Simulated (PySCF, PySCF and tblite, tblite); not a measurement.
# C5H6ClF3: conformers and averaged spectra, part 2 of 2

PySCF and tblite. Atoms count from 0.

## 6. Shieldings, conformer 2: mPW1PW91/pcSseg-1 in dichloromethane

Job settings and geometry (Å):

```
{"job": {"xc": "mPW1PW91", "basis": "pcSseg-1", "solvent": "dichloromethane", "kind": "nmr", "pop": false}, "charge": 0, "multiplicity": 1}
C     -1.544282    -0.926639    -0.244824
C     -0.634628     0.217629     0.069279
C     -0.876246     1.464365    -0.309932
F     -1.966701     1.795076    -1.018718
C      0.614899    -0.092468     0.854706
C      1.853822    -0.110031    -0.028340
F      2.102861     1.102687    -0.556463
F      2.949735    -0.420848     0.692849
Cl     1.731100    -1.279073    -1.371548
H     -1.927621    -1.361723     0.677553
H     -1.002073    -1.701208    -0.783686
H     -2.381927    -0.593910    -0.850429
H     -0.251229     2.320770    -0.106180
H      0.794499     0.663406     1.623911
H      0.533377    -1.070045     1.329908
```

Standard output:

```text
coarse grid: 14032 points
cycle   1  E = -953.4830494782  dE =  1.274e+00  |g| = 8.876e-01  |ddm| = 3.452e+00
cycle   2  E = -953.3311211319  dE =  1.519e-01  |g| = 1.335e+00  |ddm| = 1.271e+00
cycle   3  E = -953.6259829226  dE = -2.949e-01  |g| = 7.151e-02  |ddm| = 7.720e-01
cycle   4  E = -953.6267137430  dE = -7.308e-04  |g| = 4.307e-02  |ddm| = 8.516e-02
cycle   5  E = -953.6270902883  dE = -3.765e-04  |g| = 1.338e-02  |ddm| = 4.015e-02
cycle   6  E = -953.6271306717  dE = -4.038e-05  |g| = 3.563e-03  |ddm| = 1.236e-02
cycle   7  E = -953.6271333161  dE = -2.644e-06  |g| = 7.505e-04  |ddm| = 2.958e-03
final grid: 134832 points
cycle   8  E = -953.6982825681  dE = -5.421e-05  |g| = 6.262e-03  |ddm| = 3.039e-02
cycle   9  E = -953.6982789536  dE =  3.615e-06  |g| = 7.944e-03  |ddm| = 1.028e-02
cycle  10  E = -953.6982902694  dE = -1.132e-05  |g| = 1.079e-03  |ddm| = 5.512e-03
cycle  11  E = -953.6982904520  dE = -1.826e-07  |g| = 2.900e-04  |ddm| = 9.742e-04
cycle  12  E = -953.6982904675  dE = -1.557e-08  |g| = 1.094e-04  |ddm| = 2.699e-04
cycle  13  E = -953.6982904701  dE = -2.530e-09  |g| = 2.713e-05  |ddm| = 1.015e-04
cycle  14  E = -953.6982904702  dE = -1.633e-10  |g| = 5.740e-06  |ddm| = 2.328e-05
converged SCF energy = -953.6982904702

GIAO shielding tensors (ppm)
atom      isotropic    diamagn.    paramagn.     s11        s22        s33       span
  0 C      168.722     244.115     -75.393    154.071    169.300    182.795     28.723
  1 C       66.842     262.899    -196.057    -39.155     82.785    156.897    196.051
  2 C       25.105     249.503    -224.399    -69.870     69.542     75.643    145.514
  3 F      301.296     472.411    -171.115    206.877    285.132    411.879    205.002
  4 C      140.264     248.206    -107.942    125.246    136.300    159.244     33.998
  5 C       43.246     245.144    -201.898     35.721     43.877     50.139     14.417
  6 F      241.828     475.203    -233.375    159.527    247.385    318.572    159.045
  7 F      232.608     470.510    -237.901    150.405    243.918    303.502    153.097
  8 Cl     620.202    1146.865    -526.663    357.408    474.736   1028.464    671.056
  9 H       30.068      27.909       2.159     25.768     27.296     37.141     11.373
 10 H       29.627      28.720       0.907     23.853     30.625     34.403     10.550
 11 H       29.161      29.054       0.107     24.032     28.659     34.791     10.759
 12 H       24.589      30.661      -6.072     21.076     23.278     29.413      8.337
 13 H       28.429      29.591      -1.162     24.072     27.684     33.532      9.461
 14 H       28.935      29.962      -1.027     25.480     28.722     32.603      7.123
```

It took 22 s on 1 thread of Arm Neoverse V2, shared host; peak memory 1 GiB.

Key values: HOMO -7.28 eV, LUMO 0.21 eV; dipole 2.57 D.

## 7. Single-point energy, conformer 2: PBE0/def2-SVP in dichloromethane

The job, as its differences from that of step 6:

```diff
@@ -1,2 +1,2 @@
-{"job": {"xc": "mPW1PW91", "basis": "pcSseg-1", "solvent": "dichloromethane", "kind": "nmr", "pop": false}, "charge": 0, "multiplicity": 1}
+{"job": {"xc": "PBE0", "basis": "def2-SVP", "solvent": "dichloromethane", "kind": "sp"}, "charge": 0, "multiplicity": 1}
 C     -1.544282    -0.926639    -0.244824
```

Standard output:

```text
coarse grid: 14032 points
cycle   1  E = -952.4167055358  dE =  1.208e+00  |g| = 8.847e-01  |ddm| = 4.051e+00
cycle   2  E = -952.2595747221  dE =  1.571e-01  |g| = 1.311e+00  |ddm| = 1.772e+00
cycle   3  E = -952.5651156827  dE = -3.055e-01  |g| = 7.033e-02  |ddm| = 1.094e+00
cycle   4  E = -952.5658867695  dE = -7.711e-04  |g| = 3.946e-02  |ddm| = 1.043e-01
cycle   5  E = -952.5662257678  dE = -3.390e-04  |g| = 1.299e-02  |ddm| = 4.703e-02
cycle   6  E = -952.5662656978  dE = -3.993e-05  |g| = 3.195e-03  |ddm| = 1.439e-02
cycle   7  E = -952.5662678843  dE = -2.186e-06  |g| = 6.277e-04  |ddm| = 3.225e-03
final grid: 134832 points
cycle   8  E = -952.6796101496  dE = -3.936e-05  |g| = 8.274e-03  |ddm| = 3.155e-02
cycle   9  E = -952.6796008851  dE =  9.265e-06  |g| = 1.113e-02  |ddm| = 1.780e-02
cycle  10  E = -952.6796250308  dE = -2.415e-05  |g| = 1.283e-03  |ddm| = 1.052e-02
cycle  11  E = -952.6796253726  dE = -3.417e-07  |g| = 2.563e-04  |ddm| = 1.449e-03
cycle  12  E = -952.6796253855  dE = -1.298e-08  |g| = 1.110e-04  |ddm| = 3.151e-04
cycle  13  E = -952.6796253883  dE = -2.771e-09  |g| = 2.325e-05  |ddm| = 1.170e-04
cycle  14  E = -952.6796253884  dE = -1.328e-10  |g| = 5.135e-06  |ddm| = 2.834e-05
converged SCF energy = -952.6796253884
```

Run time: 8.9 s. Hardware: 1 thread of Arm Neoverse V2, shared host; peak memory 0.65 GiB.

Key values: HOMO -7.12 eV, LUMO 0.44 eV; dipole 2.38 D.

## 8. Shieldings, conformer 3: mPW1PW91/pcSseg-1 in dichloromethane

Job settings and geometry (Å):

```
{"job": {"xc": "mPW1PW91", "basis": "pcSseg-1", "solvent": "dichloromethane", "kind": "nmr", "pop": false}, "charge": 0, "multiplicity": 1}
C     -1.415241    -1.077809    -0.152407
C     -0.651407     0.152589     0.218903
C     -1.145897     1.377869     0.117753
F     -2.392262     1.610939    -0.320701
C      0.764016    -0.038594     0.707400
C      1.745825     0.030735    -0.454044
F      1.491549    -0.899210    -1.390631
F      1.682853     1.215291    -1.086811
Cl     3.433022    -0.203735     0.105323
H     -2.395601    -0.816212    -0.539443
H     -1.539581    -1.718103     0.720343
H     -0.874804    -1.642193    -0.910415
H     -0.626709     2.291277     0.366966
H      1.045880     0.740212     1.416432
H      0.873944    -1.015065     1.179420
```

Standard output:

```text
coarse grid: 14032 points
cycle   1  E = -953.4855291187  dE =  1.269e+00  |g| = 8.866e-01  |ddm| = 3.450e+00
cycle   2  E = -953.3350973990  dE =  1.504e-01  |g| = 1.331e+00  |ddm| = 1.282e+00
cycle   3  E = -953.6284893179  dE = -2.934e-01  |g| = 7.054e-02  |ddm| = 7.800e-01
cycle   4  E = -953.6292191823  dE = -7.299e-04  |g| = 4.150e-02  |ddm| = 8.014e-02
cycle   5  E = -953.6295645256  dE = -3.453e-04  |g| = 1.259e-02  |ddm| = 3.704e-02
cycle   6  E = -953.6295996559  dE = -3.513e-05  |g| = 3.696e-03  |ddm| = 1.186e-02
cycle   7  E = -953.6296025504  dE = -2.895e-06  |g| = 7.924e-04  |ddm| = 3.109e-03
final grid: 134832 points
cycle   8  E = -953.6996338548  dE = -5.354e-05  |g| = 5.838e-03  |ddm| = 2.948e-02
cycle   9  E = -953.6996313688  dE =  2.486e-06  |g| = 7.130e-03  |ddm| = 9.324e-03
cycle  10  E = -953.6996407634  dE = -9.395e-06  |g| = 1.038e-03  |ddm| = 4.914e-03
cycle  11  E = -953.6996409253  dE = -1.618e-07  |g| = 2.575e-04  |ddm| = 9.085e-04
cycle  12  E = -953.6996409370  dE = -1.177e-08  |g| = 1.044e-04  |ddm| = 2.462e-04
cycle  13  E = -953.6996409393  dE = -2.296e-09  |g| = 2.624e-05  |ddm| = 9.649e-05
cycle  14  E = -953.6996409395  dE = -1.528e-10  |g| = 5.643e-06  |ddm| = 2.391e-05
converged SCF energy = -953.6996409395

GIAO shielding tensors (ppm)
atom      isotropic    diamagn.    paramagn.     s11        s22        s33       span
  0 C      169.499     244.711     -75.212    154.008    171.114    183.374     29.366
  1 C       66.630     261.625    -194.995    -37.526     82.018    155.398    192.924
  2 C       25.591     249.446    -223.855    -67.729     69.331     75.172    142.901
  3 F      300.973     472.560    -171.587    207.491    286.134    409.293    201.802
  4 C      137.906     249.807    -111.901    117.124    132.657    163.936     46.812
  5 C       44.163     238.856    -194.693     36.376     44.715     51.397     15.022
  6 F      243.948     475.247    -231.299    163.583    272.073    296.187    132.603
  7 F      241.593     474.832    -233.238    156.454    276.389    291.936    135.482
  8 Cl     590.985    1144.727    -553.742    312.122    416.304   1044.530    732.408
  9 H       29.204      29.223      -0.019     24.107     28.691     34.816     10.708
 10 H       30.099      28.188       1.911     25.803     27.560     36.933     11.130
 11 H       29.923      29.305       0.618     24.378     30.387     35.002     10.624
 12 H       24.659      30.619      -5.960     21.403     23.348     29.224      7.821
 13 H       28.599      30.168      -1.568     24.043     29.404     32.351      8.308
 14 H       28.771      30.128      -1.358     24.684     29.782     31.846      7.162
```

It took 22 s on 1 thread of Arm Neoverse V2, shared host; peak memory 1 GiB.

In short: HOMO -7.30 eV, LUMO -0.11 eV; dipole 2.44 D.

## 9. Single-point energy, conformer 3: PBE0/def2-SVP in dichloromethane

The job, as its differences from that of step 8:

```diff
@@ -1,2 +1,2 @@
-{"job": {"xc": "mPW1PW91", "basis": "pcSseg-1", "solvent": "dichloromethane", "kind": "nmr", "pop": false}, "charge": 0, "multiplicity": 1}
+{"job": {"xc": "PBE0", "basis": "def2-SVP", "solvent": "dichloromethane", "kind": "sp"}, "charge": 0, "multiplicity": 1}
 C     -1.415241    -1.077809    -0.152407
```

Standard output:

```text
coarse grid: 14032 points
cycle   1  E = -952.4190036314  dE =  1.202e+00  |g| = 8.824e-01  |ddm| = 4.040e+00
cycle   2  E = -952.2640873595  dE =  1.549e-01  |g| = 1.304e+00  |ddm| = 1.772e+00
cycle   3  E = -952.5671441162  dE = -3.031e-01  |g| = 6.903e-02  |ddm| = 1.091e+00
cycle   4  E = -952.5679021591  dE = -7.580e-04  |g| = 3.779e-02  |ddm| = 9.684e-02
cycle   5  E = -952.5682106055  dE = -3.084e-04  |g| = 1.234e-02  |ddm| = 4.343e-02
cycle   6  E = -952.5682461066  dE = -3.550e-05  |g| = 3.328e-03  |ddm| = 1.372e-02
cycle   7  E = -952.5682485261  dE = -2.419e-06  |g| = 6.432e-04  |ddm| = 3.371e-03
final grid: 134832 points
cycle   8  E = -952.6804492474  dE = -3.919e-05  |g| = 7.761e-03  |ddm| = 3.099e-02
cycle   9  E = -952.6804422624  dE =  6.985e-06  |g| = 1.012e-02  |ddm| = 1.665e-02
cycle  10  E = -952.6804627975  dE = -2.054e-05  |g| = 1.260e-03  |ddm| = 9.516e-03
cycle  11  E = -952.6804631183  dE = -3.208e-07  |g| = 2.241e-04  |ddm| = 1.412e-03
cycle  12  E = -952.6804631276  dE = -9.350e-09  |g| = 1.129e-04  |ddm| = 2.895e-04
cycle  13  E = -952.6804631305  dE = -2.876e-09  |g| = 2.231e-05  |ddm| = 1.179e-04
cycle  14  E = -952.6804631306  dE = -1.191e-10  |g| = 4.744e-06  |ddm| = 2.786e-05
converged SCF energy = -952.6804631306
```

It took 8.8 s on 1 thread of Arm Neoverse V2, shared host; peak memory 0.65 GiB.

Key values: HOMO -7.15 eV, LUMO 0.20 eV; dipole 2.30 D.

## 10. Shieldings, conformer 4: mPW1PW91/pcSseg-1 in dichloromethane

Job settings and geometry (Å):

```
{"job": {"xc": "mPW1PW91", "basis": "pcSseg-1", "solvent": "dichloromethane", "kind": "nmr", "pop": false}, "charge": 0, "multiplicity": 1}
C     -1.954578    -0.168487     0.396241
C     -0.597490     0.184560    -0.133715
C     -0.422988     1.067005    -1.105446
F     -1.469965     1.694959    -1.669104
C      0.532901    -0.554253     0.540264
C      1.924122    -0.231324     0.035124
F      2.073310    -0.501764    -1.274261
F      2.236760     1.069084     0.180758
Cl     3.155081    -1.185301     0.926947
H     -2.144708    -1.233007     0.267613
H     -2.725367     0.390903    -0.124717
H     -2.014437     0.057041     1.459944
H      0.506439     1.384131    -1.549402
H      0.515138    -0.335556     1.611435
H      0.381368    -1.630002     0.416407
```

Standard output:

```text
coarse grid: 14032 points
cycle   1  E = -953.4790889371  dE =  1.276e+00  |g| = 8.925e-01  |ddm| = 3.492e+00
cycle   2  E = -953.3193116314  dE =  1.598e-01  |g| = 1.354e+00  |ddm| = 1.337e+00
cycle   3  E = -953.6241021568  dE = -3.048e-01  |g| = 6.639e-02  |ddm| = 8.199e-01
cycle   4  E = -953.6248351716  dE = -7.330e-04  |g| = 3.408e-02  |ddm| = 7.470e-02
cycle   5  E = -953.6250597135  dE = -2.245e-04  |g| = 7.558e-03  |ddm| = 2.743e-02
cycle   6  E = -953.6250693503  dE = -9.637e-06  |g| = 2.799e-03  |ddm| = 7.326e-03
final grid: 134832 points
cycle   7  E = -953.6967468768  dE = -5.304e-05  |g| = 6.856e-03  |ddm| = 3.275e-02
cycle   8  E = -953.6967367086  dE =  1.017e-05  |g| = 9.803e-03  |ddm| = 1.249e-02
cycle   9  E = -953.6967564784  dE = -1.977e-05  |g| = 1.017e-03  |ddm| = 7.322e-03
cycle  10  E = -953.6967566692  dE = -1.908e-07  |g| = 3.161e-04  |ddm| = 1.005e-03
cycle  11  E = -953.6967566875  dE = -1.829e-08  |g| = 1.004e-04  |ddm| = 2.699e-04
cycle  12  E = -953.6967566891  dE = -1.630e-09  |g| = 2.417e-05  |ddm| = 8.235e-05
cycle  13  E = -953.6967566892  dE = -1.232e-10  |g| = 5.597e-06  |ddm| = 1.967e-05
converged SCF energy = -953.6967566892

GIAO shielding tensors (ppm)
atom      isotropic    diamagn.    paramagn.     s11        s22        s33       span
  0 C      171.080     244.000     -72.920    153.547    173.953    185.740     32.193
  1 C       66.303     261.117    -194.814    -37.453     83.991    152.370    189.822
  2 C       31.366     250.110    -218.744    -54.873     71.226     77.746    132.618
  3 F      314.400     472.554    -158.154    224.592    298.984    419.625    195.034
  4 C      136.845     250.022    -113.178    115.647    125.520    169.366     53.720
  5 C       44.338     239.612    -195.274     37.729     43.628     51.657     13.927
  6 F      237.048     475.037    -237.989    148.086    276.359    286.698    138.612
  7 F      236.965     475.032    -238.068    147.939    276.238    286.717    138.778
  8 Cl     575.226    1144.604    -569.377    299.111    381.133   1045.435    746.324
  9 H       30.309      28.177       2.132     25.738     28.353     36.837     11.099
 10 H       29.066      28.955       0.112     23.714     28.966     34.519     10.805
 11 H       30.306      28.172       2.134     25.736     28.344     36.839     11.103
 12 H       24.637      31.200      -6.563     20.046     23.565     30.300     10.254
 13 H       28.521      29.893      -1.372     23.923     30.200     31.438      7.515
 14 H       28.525      29.900      -1.375     23.914     30.219     31.441      7.527
```

Wall time 21 s (1 thread of Arm Neoverse V2, shared host); peak memory 1 GiB.

This run: HOMO -7.27 eV, LUMO 0.27 eV; dipole 2.76 D.

## 11. Single-point energy, conformer 4: PBE0/def2-SVP in dichloromethane

The job, as its differences from that of step 10:

```diff
@@ -1,2 +1,2 @@
-{"job": {"xc": "mPW1PW91", "basis": "pcSseg-1", "solvent": "dichloromethane", "kind": "nmr", "pop": false}, "charge": 0, "multiplicity": 1}
+{"job": {"xc": "PBE0", "basis": "def2-SVP", "solvent": "dichloromethane", "kind": "sp"}, "charge": 0, "multiplicity": 1}
 C     -1.954578    -0.168487     0.396241
```

Standard output:

```text
coarse grid: 14032 points
cycle   1  E = -952.4122912658  dE =  1.208e+00  |g| = 8.890e-01  |ddm| = 4.071e+00
cycle   2  E = -952.2480950902  dE =  1.642e-01  |g| = 1.326e+00  |ddm| = 1.852e+00
cycle   3  E = -952.5626781034  dE = -3.146e-01  |g| = 6.444e-02  |ddm| = 1.145e+00
cycle   4  E = -952.5634392215  dE = -7.611e-04  |g| = 2.922e-02  |ddm| = 8.945e-02
cycle   5  E = -952.5636178379  dE = -1.786e-04  |g| = 7.176e-03  |ddm| = 3.127e-02
cycle   6  E = -952.5636271091  dE = -9.271e-06  |g| = 2.449e-03  |ddm| = 8.197e-03
final grid: 134832 points
cycle   7  E = -952.6776854432  dE = -4.043e-05  |g| = 8.346e-03  |ddm| = 3.658e-02
cycle   8  E = -952.6776711718  dE =  1.427e-05  |g| = 1.186e-02  |ddm| = 1.837e-02
cycle   9  E = -952.6777008878  dE = -2.972e-05  |g| = 1.175e-03  |ddm| = 1.099e-02
cycle  10  E = -952.6777011917  dE = -3.039e-07  |g| = 2.635e-04  |ddm| = 1.391e-03
cycle  11  E = -952.6777012047  dE = -1.297e-08  |g| = 1.052e-04  |ddm| = 2.960e-04
cycle  12  E = -952.6777012069  dE = -2.217e-09  |g| = 2.321e-05  |ddm| = 1.077e-04
cycle  13  E = -952.6777012070  dE = -1.219e-10  |g| = 5.471e-06  |ddm| = 2.699e-05
converged SCF energy = -952.6777012070
```

Run time: 8.6 s. Hardware: 1 thread of Arm Neoverse V2, shared host; peak memory 0.65 GiB.

Key values: HOMO -7.12 eV, LUMO 0.65 eV; dipole 2.60 D.

## 12. The ensemble: properties at mPW1PW91/pcSseg-1 in dichloromethane

Job settings and geometry (Å):

```
{"job": {"study": "conf", "smiles": "C/C(=C\\F)CC(F)(F)Cl", "search": {"seed": 7635, "n_embed": 90, "ff_keep": 18, "window": 3.0, "nmax": 10, "temps": [220, 260, 298.15, 340, 380], "t_ref": 298.15, "order": 0.002}, "level": {"nmr": {"xc": "mPW1PW91", "basis": "pcSseg-1", "solvent": "dichloromethane"}, "sp": {"xc": "PBE0", "basis": "def2-SVP", "solvent": "dichloromethane"}}, "kind": "conf"}, "charge": 0, "multiplicity": 1}
C     -1.601207    -0.661342     0.142109
C     -0.547725     0.300025    -0.307991
C     -0.750354     1.605880    -0.406382
F     -1.929795     2.171119    -0.106893
C      0.802482    -0.268898    -0.653274
C      1.666797    -0.500097     0.580120
F      1.165551    -1.458815     1.379524
F      2.891113    -0.935661     0.222852
Cl     1.867401     0.984633     1.551940
H     -2.519662    -0.135084     0.384108
H     -1.265404    -1.208404     1.020997
H     -1.807226    -1.385854    -0.644878
H     -0.023478     2.336451    -0.728851
H      0.689280    -1.238278    -1.145821
H      1.357815     0.402313    -1.309472
```

Standard output:

```text
conformer  sym    E(xTB)   E(DFT)   G(298.15 K)  weight  dipole/D
    1     C1      0.000    0.000    0.000   0.3984    2.208
    2     C1      0.194    0.268    0.255   0.2590    2.379
    3     C1      0.258    0.099    0.108   0.3318    2.297
    4     Cs      1.352    1.907    2.144   0.0107    2.595

mean shielding (ppm) by class
class atoms           220 K      260 K   298.15 K      340 K      380 K
  0 C  0            169.866    169.838     169.82    169.807    169.799
  1 C  1              66.27     66.289     66.302     66.313     66.321
  2 C  2             25.094     25.123     25.152     25.186     25.219
  3 F  3            301.235    301.277    301.326    301.388    301.451
  4 C  4            138.823    138.837    138.844    138.848    138.849
  5 C  5             42.246     42.303     42.346     42.386     42.417
  6 F  6,7          237.336     237.41     237.46    237.499    237.527
  7 Cl 8            609.908    609.758    609.611    609.442    609.278
  8 H  9,10,11       29.718     29.717     29.716     29.716     29.715
  9 H  12            24.603     24.604     24.604     24.605     24.605
 10 H  13,14          28.72     28.718     28.716     28.714     28.713
```

The search (ETKDG and KDG, MMFF94s, GFN2-xTB) embedded 90 structures, kept 5 distinct ones after the force field and 4 after xTB; 4 were carried on (window 3.0 kcal/mol at the search's own energies). Energies: PBE0/def2-SVP in dichloromethane with D3(BJ).

The conformers at 298 K:

```
no.  group  mirror pair  ΔE xTB  ΔE DFT    ΔG  weight (%)  μ (D)  C0–C1–C4–C5 (°)  C1–C4–C5–Cl8 (°)     A, B, C (GHz)
  1     C1          yes    0.00    0.00  0.00        39.8   2.21              -82               -56  2.16, 0.87, 0.75
  2     C1          yes    0.19    0.27  0.26        25.9   2.38              104               -57  2.14, 0.85, 0.77
  3     C1          yes    0.26    0.10  0.11        33.2   2.30               91              -180  2.81, 0.71, 0.67
  4     Cs           no    1.35    1.91  2.14         1.1   2.60              180              -180  2.72, 0.73, 0.65
```

Energies in kcal/mol. ΔG holds xTB vibrations and rotation, symmetry numbers and mirror pairs.

Weights (%) by temperature:

```
no.  220 K  260 K  298 K  340 K  380 K
  1   42.9   41.1   39.8   38.7   37.8
  3   33.1   33.2   33.2   33.1   32.9
  2   23.6   25.0   25.9   26.7   27.3
  4    0.4    0.7    1.1    1.5    2.0
```

Other ways of weighting, at the same temperature:

```
                                  scheme    1   3   2   4  mean μ (D)
                         DFT free energy   40  33  26   1        2.29
            DFT energy, symmetry counted   40  34  25   1        2.29
                        DFT energy alone   40  34  25   2        2.29
            xTB energy, symmetry counted   41  27  30   2        2.29
                         xTB free energy   41  26  30   3        2.29
                   lowest conformer only  100   0   0   0        2.21
                           equal weights   25  25  25  25        2.37
conformers found from three starts alone    0  56  44   0        2.33
```

Shifts against references run at the same level (1H TMS 31.74, 13C TMS 186.9 ppm of shielding), by class of atoms, at 298 K:

```
       atoms                                        environment      no. 1      no. 3      no. 2    average
          C2                                          alkene CH      162.2      161.3      161.8      161.7
          C5  fully substituted sp3 carbon bonded to Cl and 2 F      146.7      142.7      143.6      144.5
          C1                    fully substituted alkene carbon      121.2      120.2      120.0      120.6
          C4                                    allylic sp3 CH2       48.1       49.0       46.6       48.0
          C0                              allylic methyl carbon       16.1       17.4       18.1       17.0
         H12                           hydrogen on an alkene CH       7.17       7.08       7.15       7.14
    H13, H14                     hydrogen on an allylic sp3 CH2       2.97       3.06       3.06       3.03
H9, H10, H11               hydrogen on an allylic methyl carbon       1.99       2.00       2.12       2.03
      F6, F7                            fluorine of a CF2 group  233.2 (σ)  242.8 (σ)  237.2 (σ)  237.5 (σ)
          F3                                   vinylic fluorine  301.3 (σ)  301.0 (σ)  301.3 (σ)  301.3 (σ)
         Cl8                               chlorine bonded to C    619 (σ)    591 (σ)    620 (σ)    610 (σ)
```

Effective distances for nuclear Overhauser effects, ⟨r⁻⁶⟩^(−1/6) over all pairs of two classes (Å): H12···H13 2.77; H9···H13 3.08; H9···H12 3.94.

## 13. Summary of results

This closing draws on all 2 parts.

```
                                                  quantity                                                value
                                                conformers  4; the first in weight is no. 1 (C1), 40 % at 298 K
                                   root-mean-square dipole                                               2.29 D
averaged 13C shifts (mPW1PW91/pcSseg-1 in dichloromethane)                  161.7, 144.5, 120.6, 48.0, 17.0 ppm
 averaged 1H shifts (mPW1PW91/pcSseg-1 in dichloromethane)                                 7.14, 3.03, 2.03 ppm
```

In words: Conformer 1 leads with 40 % at 298 K, and its share goes from 43 % at 220 K to 38 % at 380 K. Among conformers over 5 %, C5 differs by 4.0 ppm, while the average moves by 0.2 ppm from 220 to 380 K.
